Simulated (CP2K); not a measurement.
# InN2H5 (SMILES [NH2][InH][NH2]), step by step

Aim: energy and gradient (Pade/TZVP-MOLOPT-SCAN-GTH), then energy and gradient, then energy and forces, then energy and forces, then energy and gradient, then energy and gradient of InN2H5. 

The results are computed with CP2K 2026.2.

**1. The system as given**

InN2H5 has 8 atoms, charge 0, and is taken as a singlet. As SMILES, `[NH2][InH][NH2]`. One bond was lengthened or shortened from a relaxed shape.

Bond lengths: N1–In2 2.018 Å, In2–N3 2.018 Å, N1–H4 1.008 Å, N1–H5 1.008 Å, In2–H6 1.703 Å, N3–H7 0.907 Å, N3–H8 1.008 Å. Angles: N1–In2–N3 112.7°, N1–In2–H6 123.6°, N3–In2–H6 123.6°, In2–N1–H4 119.3°, In2–N1–H5 119.7°, In2–N3–H7 119.7°, In2–N3–H8 119.3°, H4–N1–H5 109.6°, H7–N3–H8 109.6°.

**2. Energy and gradient at Pade/TZVP-MOLOPT-SCAN-GTH (core potential, ngrids 4) (run 1)**

run.inp reads:

```
&GLOBAL
 PROJECT run
 RUN_TYPE ENERGY_FORCE
 PRINT_LEVEL MEDIUM
&END GLOBAL

&FORCE_EVAL
 METHOD QS
 &DFT
  BASIS_SET_FILE_NAME BASIS_MOLOPT_UZH
  POTENTIAL_FILE_NAME GTH_POTENTIALS
  &QS
   METHOD GAPW
   EPS_DEFAULT 1.0E-10
  &END QS
  # plane-wave cutoff in Ry
  &MGRID
   CUTOFF 270
   REL_CUTOFF 50
   NGRIDS 4
  &END MGRID
  # no periodic images
  &POISSON
   PERIODIC NONE
   POISSON_SOLVER MULTIPOLE
  &END POISSON
  # self-consistent field
  &SCF
   SCF_GUESS ATOMIC
   EPS_SCF 1.0E-06
   MAX_SCF 80
   ADDED_MOS 10
   &DIAGONALIZATION
    ALGORITHM STANDARD
   &END DIAGONALIZATION
   &MIXING
    METHOD BROYDEN_MIXING
    ALPHA 0.2
    NBUFFER 4
   &END MIXING
  &END SCF
  # exchange and correlation
  &XC
   &XC_FUNCTIONAL
    &PADE
    &END PADE
   &END XC_FUNCTIONAL
  &END XC
  # extra output
  &PRINT
   &MOMENTS
    PERIODIC F
    REFERENCE COM
    MAX_MOMENT 1
   &END MOMENTS
   &MO ON
    ENERGIES T
    OCCUPATION_NUMBERS T
    NDIGITS 6
    &EACH
     QS_SCF 0
    &END EACH
    ADD_LAST NUMERIC
   &END MO
   &HIRSHFELD OFF
   &END HIRSHFELD
  &END PRINT
 &END DFT
 # atoms, cell and kinds
 &SUBSYS
  # box in angstrom
  &CELL
   ABC 9.4 10.2 9.4
   PERIODIC NONE
  &END CELL
  &COORD
   N     -0.886915     0.834060    -1.074802
   In     0.330785     0.540860     0.507698
   N      0.825485    -1.399140     0.761798
   H     -1.399315     0.052860    -1.454402
   H     -1.455415     1.665260    -1.119602
   H      0.881785     1.795260     1.519698
   H      1.570900    -1.614700     1.231800
   H      0.712285    -2.042040    -0.006802
  &END COORD
  &TOPOLOGY
   &CENTER_COORDINATES
   &END CENTER_COORDINATES
  &END TOPOLOGY
  &KIND N
   BASIS_SET TZVP-MOLOPT-SCAN-GTH-q5
   POTENTIAL GTH-BLYP-q5
  &END KIND
  &KIND In
   BASIS_SET TZVP-MOLOPT-SCAN-GTH-q13
   POTENTIAL GTH-BLYP-q13
  &END KIND
  &KIND H
   BASIS_SET TZVP-MOLOPT-SCAN-GTH-q1
   POTENTIAL GTH-BLYP-q1
  &END KIND
 &END SUBSYS
 &PRINT
  &FORCES ON
  &END FORCES
 &END PRINT
&END FORCE_EVAL
```

Launch:

```bash
$ OMP_NUM_THREADS=2 cp2k.psmp -i run.inp -o run.out
```

Standard output:

```text
CP2K| version string:                                       CP2K version 2026.2
[...]
 GLOBAL| Method name                                                        CP2K
[...]
 GLOBAL| Run type                                                   ENERGY_FORCE
[...]
 DFT| Spin restricted Kohn-Sham (RKS) calculation                            RKS
 DFT| Multiplicity                                                             1
[...]
 DFT| Charge                                                                   0
[...]
 FUNCTIONAL| PADE:
 QS| Method:                                                                GAPW
[...]
 QS| Density cutoff [a.u.]:                                                135.0
[...]
 QS| Relative density cutoff [a.u.]:                                        25.0
[...]
                             - Atoms:                                          8
[...]
                             - Spherical basis functions:                     98
[...]
 Number of electrons:                                                         28
[...]
     1 NoMix/Diag. 0.20E+00    0.5     1.37336350       -78.3224380896 -7.83E+01
[...]
    31 Broy./Diag. 0.20E+00    0.6     0.00000071       -78.6965607815 -3.58E-06
  *** SCF run converged in    31 steps ***
[...]
  Overlap energy of the core charge distribution:               0.00000254028747
  Self energy of the core charge distribution:               -146.86615934065122
  Core Hamiltonian energy:                                     45.12255984503111
  Hartree energy:                                              47.98817722818900
  Exchange-correlation energy:                                -13.79106412982140
[...]
 ENERGY| Total FORCE_EVAL ( QS ) energy [hartree]            -78.696554555328873
[...]
```

Run time: 24 s. Hardware: 2 threads of Intel Xeon Platinum 8175M at 2.50GHz (Skylake/Cascade Lake), shared host; peak memory 0.75 GiB.

**3. Energy and forces at Pade/TZVP-MOLOPT-SCAN-GTH (core potential, ngrids 4) (run 2)**

run.inp reads:

```
&global
  project run
  run_type ENERGY_FORCE
  print_level MEDIUM
&end

&force_eval
  method Quickstep
  &dft
    basis_set_file_name BASIS_MOLOPT_UZH
    potential_file_name GTH_POTENTIALS
    charge 0
    multiplicity 1
    &qs
      method GAPW
      eps_default 1.0E-10
    &end
    &mgrid
      cutoff 270
      rel_cutoff 50
      ngrids 4
    &end
    &poisson
      periodic NONE
      poisson_solver MULTIPOLE
    &end
    &scf
      scf_guess ATOMIC
      eps_scf 1.0E-06
      max_scf 80
      added_mos 10
      &diagonalization
        algorithm STANDARD
      &end
      &mixing
        method BROYDEN_MIXING
        alpha 0.2
        nbuffer 4
      &end
    &end
    &xc
      &xc_functional
        &pade
        &end
      &end
    &end
    &print
      &moments
        periodic F
        reference COM
        max_moment 1
      &end
      &mo ON
        energies T
        occupation_numbers T
        ndigits 6
        &each
          qs_scf 0
        &end
        add_last NUMERIC
      &end
      &hirshfeld OFF
      &end
    &end
  &end
  &subsys
    &cell
      abc [angstrom] 9.5 10.2 9.4
      periodic NONE
    &end
    &coord
      N     -0.928327     0.846036    -1.100913
      In     0.289373     0.552836     0.481587
      N      0.784073    -1.387164     0.735687
      H     -1.440727     0.064836    -1.480513
      H     -1.496827     1.677236    -1.145713
      H      0.840373     1.807236     1.493587
      H      1.570900    -1.614700     1.231800
      H      0.670873    -2.030064    -0.032913
    &end
    &topology
      &center_coordinates
      &end
    &end
    &kind N
      basis_set TZVP-MOLOPT-SCAN-GTH-q5
      potential GTH-BLYP-q5
    &end
    &kind In
      basis_set TZVP-MOLOPT-SCAN-GTH-q13
      potential GTH-BLYP-q13
    &end
    &kind H
      basis_set TZVP-MOLOPT-SCAN-GTH-q1
      potential GTH-BLYP-q1
    &end
  &end
  &print
    &forces ON
    &end
  &end
&end
```

Launch:

```bash
$ OMP_NUM_THREADS=2 cp2k.psmp run.inp > run.out
```

Standard output:

```text
CP2K| version string:                                       CP2K version 2026.2
[...]
 GLOBAL| Method name                                                        CP2K
[...]
 GLOBAL| Run type                                                   ENERGY_FORCE
[...]
 DFT| Spin restricted Kohn-Sham (RKS) calculation                            RKS
 DFT| Multiplicity                                                             1
[...]
 DFT| Charge                                                                   0
[...]
 FUNCTIONAL| PADE:
 QS| Method:                                                                GAPW
[...]
 QS| Density cutoff [a.u.]:                                                135.0
[...]
 QS| Relative density cutoff [a.u.]:                                        25.0
[...]
                             - Atoms:                                          8
[...]
                             - Spherical basis functions:                     98
[...]
 Number of electrons:                                                         28
[...]
     1 NoMix/Diag. 0.20E+00    0.4     1.37273230       -78.3274169309 -7.83E+01
[...]
    31 Broy./Diag. 0.20E+00    0.8     0.00000076       -78.7063889552 -3.92E-06
  *** SCF run converged in    31 steps ***
[...]
  Overlap energy of the core charge distribution:               0.00000084524712
  Self energy of the core charge distribution:               -146.86615934065122
  Core Hamiltonian energy:                                     45.03694561438171
  Hartree energy:                                              48.04682232374349
  Exchange-correlation energy:                                -13.77109072991181
[...]
 ENERGY| Total FORCE_EVAL ( QS ) energy [hartree]            -78.706382474075170
[...]
```

It took 23 s on 2 threads of Intel Xeon Platinum 8175M at 2.50GHz (Skylake/Cascade Lake), shared host; peak memory 0.76 GiB.

**4. Energy and gradient at Pade/TZVP-MOLOPT-SCAN-GTH (core potential, ngrids 4) (run 3)**

mol.inp reads:

```
&GLOBAL
 PROJECT mol
 RUN_TYPE ENERGY_FORCE
 PRINT_LEVEL MEDIUM
&END GLOBAL

&FORCE_EVAL
 METHOD QUICKSTEP
 &DFT
  BASIS_SET_FILE_NAME BASIS_MOLOPT_UZH
  POTENTIAL_FILE_NAME GTH_POTENTIALS
  CHARGE 0
  MULTIPLICITY 1
  &QS
   METHOD GAPW
   EPS_DEFAULT 1.0E-10
  &END QS
  &MGRID
   CUTOFF 270
   REL_CUTOFF 50
   NGRIDS 4
  &END MGRID
  &POISSON
   PERIODIC NONE
   POISSON_SOLVER MULTIPOLE
  &END POISSON
  &SCF
   SCF_GUESS ATOMIC
   EPS_SCF 1.0E-06
   MAX_SCF 80
   ADDED_MOS 10
   &DIAGONALIZATION
    ALGORITHM STANDARD
   &END DIAGONALIZATION
   &MIXING
    METHOD BROYDEN_MIXING
    ALPHA 0.2
    NBUFFER 4
   &END MIXING
  &END SCF
  &XC
   &XC_FUNCTIONAL
    &PADE
    &END PADE
   &END XC_FUNCTIONAL
  &END XC
  &PRINT
   &MOMENTS
    PERIODIC F
    REFERENCE COM
    MAX_MOMENT 1
   &END MOMENTS
   &MO ON
    ENERGIES T
    OCCUPATION_NUMBERS T
    NDIGITS 6
    &EACH
     QS_SCF 0
    &END EACH
    ADD_LAST NUMERIC
   &END MO
   &HIRSHFELD OFF
   &END HIRSHFELD
  &END PRINT
 &END DFT
 &SUBSYS
  &CELL
   ABC [angstrom] 9.5 10.2 9.4
   PERIODIC NONE
  &END CELL
  &COORD
   N     -0.969739     0.858011    -1.127025
   In     0.247961     0.564811     0.455475
   N      0.742661    -1.375189     0.709575
   H     -1.482139     0.076811    -1.506625
   H     -1.538239     1.689211    -1.171825
   H      0.798961     1.819211     1.467475
   H      1.570900    -1.614700     1.231800
   H      0.629461    -2.018089    -0.059025
  &END COORD
  &TOPOLOGY
   &CENTER_COORDINATES
   &END CENTER_COORDINATES
  &END TOPOLOGY
  &KIND N
   BASIS_SET TZVP-MOLOPT-SCAN-GTH-q5
   POTENTIAL GTH-BLYP-q5
  &END KIND
  &KIND In
   BASIS_SET TZVP-MOLOPT-SCAN-GTH-q13
   POTENTIAL GTH-BLYP-q13
  &END KIND
  &KIND H
   BASIS_SET TZVP-MOLOPT-SCAN-GTH-q1
   POTENTIAL GTH-BLYP-q1
  &END KIND
 &END SUBSYS
 &PRINT
  &FORCES ON
  &END FORCES
 &END PRINT
&END FORCE_EVAL
```

Launch:

```bash
$ OMP_NUM_THREADS=2 cp2k.psmp mol.inp > mol.out
```

Standard output:

```text
CP2K| version string:                                       CP2K version 2026.2
[...]
 GLOBAL| Method name                                                        CP2K
[...]
 GLOBAL| Run type                                                   ENERGY_FORCE
[...]
 DFT| Spin restricted Kohn-Sham (RKS) calculation                            RKS
 DFT| Multiplicity                                                             1
[...]
 DFT| Charge                                                                   0
[...]
 FUNCTIONAL| PADE:
 QS| Method:                                                                GAPW
[...]
 QS| Density cutoff [a.u.]:                                                135.0
[...]
 QS| Relative density cutoff [a.u.]:                                        25.0
[...]
                             - Atoms:                                          8
[...]
                             - Spherical basis functions:                     98
[...]
 Number of electrons:                                                         28
[...]
     1 NoMix/Diag. 0.20E+00    0.5     1.37204210       -78.3262661445 -7.83E+01
[...]
    31 Broy./Diag. 0.20E+00    0.7     0.00000078       -78.7102099665 -3.34E-06
  *** SCF run converged in    31 steps ***
[...]
  Overlap energy of the core charge distribution:               0.00000046076427
  Self energy of the core charge distribution:               -146.86615934065122
  Core Hamiltonian energy:                                     44.96237997903724
  Hartree energy:                                              48.10147591352694
  Exchange-correlation energy:                                -13.75254870445800
[...]
 ENERGY| Total FORCE_EVAL ( QS ) energy [hartree]            -78.710203729716383
[...]
```

Run time: 26 s. Hardware: 2 threads of Intel Xeon Platinum 8175M at 2.50GHz (Skylake/Cascade Lake), shared host; peak memory 0.76 GiB.

(Continued in part 2 of 2.)
